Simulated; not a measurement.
# Sn2Ge3Te5: from a guess to a relaxed structure

Aim: relax a trial structure of Sn2Ge3Te5 and see where it ends.

Method: DFT PBE, scalar-relativistic, plane waves, PAW.

### Step 1. Starting point

The structure is tetragonal, space group I4/mmm (No. 139). Conventional cell: a = 4.378 Å, b = 4.378 Å, c = 30.919 Å, α = 90.00°, β = 90.00°, γ = 90.00°. Around Sn (site symmetry 4mm) lie 6 Te at 3.10 to 3.19 Å. Ge (site symmetry 4mm) is surrounded by 6 Te at 2.91 to 3.18 Å. Ge (site symmetry 4/mmm) has 6 Te at 3.07 to 3.10 Å in its first shell of neighbours. Te (site symmetry 4mm) has 5 Ge at 2.91 to 3.10 Å and 1 Sn at 3.19 Å in its first shell of neighbours. Te (site symmetry 4mm) has 2 Ge at 3.07 to 3.18 Å and 4 Sn at 3.10 Å in its first shell of neighbours. Te (site symmetry 4/mmm) is surrounded by 4 Ge at 3.10 Å and 2 Sn at 3.11 Å.

Structure file:

```
Sn Ge Te
1.0
    -2.18893    2.18893   15.45927
     2.18893   -2.18893   15.45927
     2.18893    2.18893  -15.45927
Sn Ge Te
2 3 5
Direct
  0.60045 0.60045 0.00000
  0.39954 0.39954 0.00000
  0.79785 0.79785 0.00000
  0.20215 0.20215 0.00000
  0.00000 0.00000 0.00000
  0.70368 0.70368 0.00000
  0.09926 0.09926 0.00000
  0.50000 0.50000 0.00000
  0.90074 0.90074 0.00000
  0.29632 0.29632 0.00000
```

The start is the relaxed end of an invented cell (made as: elements ordered on the sites of the SnTe type, Ge/Sn on Sn (I4/mmm, No. 139)), taken up again for a closer look.

### Step 2. A first look at the guess

input.yaml reads:

```yaml
crystal:
  lattice:
    - [-2.188927, 2.188927, 15.4592683]
    - [2.188927, -2.188927, 15.4592683]
    - [2.188927, 2.188927, -15.4592683]
  atoms:
    - { symbol: Sn, position: [0.600455, 0.600455, 0.0] }
    - { symbol: Sn, position: [0.399545, 0.399545, 0.0] }
    - { symbol: Ge, position: [0.797849, 0.797849, 0.0] }
    - { symbol: Ge, position: [0.202151, 0.202151, 0.0] }
    - { symbol: Ge, position: [0.0, 0.0, 0.0] }
    - { symbol: Te, position: [0.703676, 0.703676, 0.0] }
    - { symbol: Te, position: [0.099257, 0.099257, 0.0] }
    - { symbol: Te, position: [0.5, 0.5, 0.0] }
    - { symbol: Te, position: [0.900743, 0.900743, 0.0] }
    - { symbol: Te, position: [0.296324, 0.296324, 0.0] }
basis:
  ecutwfc: 420
kpoints:
  mp_grid: { grid: [6, 6, 6] }
hamiltonian:
  xc: pbe
scf:
  occupations: { method: gaussian, width: 0.1 }
  lower_state_search: "off"
output:
  forces: true
  stress: true
  eigenvalues: true
```

The run is started by

```bash
> dft run input.yaml --threads 4 --pin off --max-ram 8192MiB --backend cpu --events-out ev --progress --plain --runs-dir out
```

The log of the run:

```text
[... 38 lines left out ...]
SCF 1 converged in 8 iterations: F = -59834.488186 eV  dr2 = 1.20e-8
SCF converged after 8 iterations
Free energy (F): -59834.488186 eV
Harris-Foulkes:  -59834.488186 eV  (|F-HF|=1.17e-8)
Internal energy: -59834.486543 eV  (E = F + TS)
E sigma→0 (E₀):  -59834.487364 eV
Entropy (-TS):   -0.001643 eV (-0.164 meV/atom)
Fermi energy:    9.173921 eV
--- Per-component energies (eV) ---
  E_band       = -1947.267854
  E_kinetic    = 1597.000437
  E_local      = -15147.558024  (includes V_loc(G=0)·N_el)
  E_nonlocal   = -377.100619
  E_hartree    = 8196.409253
  E_xc         = -1611.823533
  E_vxc        = -903.188810  (∫ρ·V_xc dr)
  E_paw        = -37621.623762  (= ΣΔE_a)
  E_vpaw       = -3509.241516  (= ΣTr[D̂ρ^β])
  E_aug_tail   = -0.000039  (compensation charges beyond the density's cutoff)
  E_ewald      = -14869.790255
  E_smearing   = -0.001643  (= −TS)
  E_closure    = 0.000000  (closes the sum)
  Σ components = -59834.488186   (vs F -59834.488186, Δ=0.00e0)
--- Forces (eV/Å), atoms counted from 1 ---
  atom   1  Sn     0.00000000     0.00000000     0.00639713
  atom   2  Sn    -0.00000000     0.00000000    -0.00639713
  atom   3  Ge     0.00000000     0.00000000     0.00142782
  atom   4  Ge    -0.00000000     0.00000000    -0.00142782
  atom   5  Ge    -0.00000000     0.00000000     0.00000000
  atom   6  Te     0.00000000     0.00000000    -0.00932131
  atom   7  Te    -0.00000000     0.00000000     0.00943441
  atom   8  Te     0.00000000     0.00000000    -0.00000000
  atom   9  Te     0.00000000     0.00000000    -0.00943441
  atom  10  Te    -0.00000000     0.00000000     0.00932131
  max |Σ_I F_I| component: 5.20e-18 eV/Å
--- Stress (GPa, compression-positive) ---
        0.061928       0.000000       0.000000
        0.000000       0.061928      -0.000000
       -0.000000      -0.000000       0.096438
  P = ⅓ Tr σ = 0.0734 GPa (0.734 kbar)
--- Band table (eV; the first three rows and the last of 30) ---
  k-point 0: bands = ["-27.9160", "-27.9154", "-27.9108", "-27.9108", "-27.9095", "-27.9095", "-27.9061", "-27.9056", "-27.9054", "-27.9052", "-27.8565", "-27.8516", "-27.8516", "-27.8506", "-27.8501", "-27.8446", "-27.8446", "-27.8399", "-27.8399", "-27.8312", "-27.8312", "-27.8306", "-27.8306", "-27.8305", "-27.8305", "-16.1540", "-16.1533", "-16.1533", "-16.1528", "-16.1454", "-16.1441", "-16.1437", "-16.1431", "-16.1428", "-16.1426", "-16.1426", "-16.1412", "-16.1412", "-16.1405", "-16.1405", "-12.6547", "-12.6545", "-12.6365", "-12.6364", "-12.6345", "-12.6345", "-12.6297", "-12.6297", "-12.6296", "-12.6296", "-3.7472", "-3.3588", "-3.1732", "-2.2371", "-2.1837", "1.4946", "1.9126", "2.5862", "3.2226", "4.0476", "4.4080", "4.5880", "5.5918", "5.5918", "5.6326", "5.6326", "6.3459", "6.3459", "6.6072", "6.6072", "7.1763", "7.2021", "7.2021", "7.7533", "8.3621", "9.8871", "10.6339", "11.6769", "11.6877", "12.1277", "12.1277", "12.3293", "12.4823", "12.4823", "12.6504", "12.9090", "12.9820", "12.9820"]
  k-point 1: bands = ["-27.9158", "-27.9153", "-27.9109", "-27.9105", "-27.9100", "-27.9095", "-27.9061", "-27.9056", "-27.9051", "-27.9048", "-27.8563", "-27.8517", "-27.8517", "-27.8507", "-27.8497", "-27.8446", "-27.8446", "-27.8395", "-27.8395", "-27.8310", "-27.8309", "-27.8306", "-27.8306", "-27.8306", "-27.8306", "-16.1546", "-16.1541", "-16.1527", "-16.1523", "-16.1447", "-16.1444", "-16.1437", "-16.1428", "-16.1428", "-16.1425", "-16.1423", "-16.1416", "-16.1412", "-16.1406", "-16.1406", "-12.6520", "-12.6518", "-12.6411", "-12.6411", "-12.6307", "-12.6307", "-12.6305", "-12.6304", "-12.6303", "-12.6302", "-3.4184", "-3.0515", "-2.8811", "-2.0750", "-2.0345", "0.8938", "1.2418", "1.7871", "2.2701", "3.1246", "4.6872", "4.7096", "4.9713", "4.9989", "5.7451", "6.0263", "6.6372", "6.6748", "7.2726", "7.4444", "7.6799", "7.7068", "8.2908", "8.4920", "8.9264", "9.5277", "9.6726", "9.9447", "10.1160", "10.1408", "10.9243", "11.0528", "12.3995", "12.5755", "12.7153", "12.9838", "13.0225", "13.0609"]
  k-point 2: bands = ["-27.9153", "-27.9151", "-27.9111", "-27.9108", "-27.9099", "-27.9095", "-27.9063", "-27.9061", "-27.9041", "-27.9040", "-27.8560", "-27.8518", "-27.8518", "-27.8510", "-27.8488", "-27.8449", "-27.8449", "-27.8385", "-27.8385", "-27.8307", "-27.8307", "-27.8307", "-27.8307", "-27.8306", "-27.8306", "-16.1558", "-16.1556", "-16.1513", "-16.1512", "-16.1457", "-16.1433", "-16.1431", "-16.1430", "-16.1429", "-16.1424", "-16.1416", "-16.1413", "-16.1413", "-16.1408", "-16.1408", "-12.6508", "-12.6508", "-12.6468", "-12.6466", "-12.6317", "-12.6316", "-12.6315", "-12.6314", "-12.6229", "-12.6229", "-2.5896", "-2.3236", "-2.2110", "-1.9389", "-1.9046", "0.7200", "0.8760", "1.1381", "1.6682", "2.2976", "4.0833", "4.0928", "4.8635", "5.1773", "5.4160", "5.5127", "5.5791", "5.7838", "5.8373", "5.8678", "5.9874", "7.0422", "7.0652", "8.0677", "8.0911", "9.9392", "9.9926", "10.9902", "11.2742", "11.9382", "12.0440", "12.4409", "12.7925", "12.9727", "13.0467", "13.1385", "13.4055", "13.4176"]
  k-point 29: bands = ["-27.9160", "-27.9154", "-27.9108", "-27.9108", "-27.9095", "-27.9095", "-27.9061", "-27.9056", "-27.9054", "-27.9052", "-27.8565", "-27.8516", "-27.8516", "-27.8506", "-27.8501", "-27.8446", "-27.8446", "-27.8399", "-27.8399", "-27.8312", "-27.8312", "-27.8306", "-27.8306", "-27.8306", "-27.8306", "-16.1540", "-16.1533", "-16.1533", "-16.1528", "-16.1454", "-16.1441", "-16.1437", "-16.1431", "-16.1428", "-16.1426", "-16.1426", "-16.1412", "-16.1412", "-16.1405", "-16.1405", "-12.6547", "-12.6545", "-12.6365", "-12.6365", "-12.6345", "-12.6345", "-12.6297", "-12.6297", "-12.6296", "-12.6296", "-3.6666", "-3.5820", "-2.8458", "-2.6204", "-1.9834", "1.5137", "1.9644", "2.4594", "3.5784", "3.6173", "3.9337", "5.4902", "5.4902", "5.9073", "5.9073", "6.0080", "6.0080", "6.0120", "6.1180", "6.9408", "6.9408", "7.0310", "7.0310", "7.9117", "7.9899", "10.8646", "10.8728", "11.5432", "12.0789", "12.1090", "12.1313", "12.1313", "12.2824", "12.4284", "12.4284", "12.4301", "13.1218", "13.1218"]
```

Wall time 9.6 s (4 threads of Intel Xeon Platinum 8488C (Sapphire Rapids), shared host); peak memory 1.3 GiB.

The probe gives pressure 0.1 GPa, largest force 0.01 eV/Å, gap on this mesh 0.18 eV. The relaxation goes to the converged mesh at once.

[end of part 1 of 2]
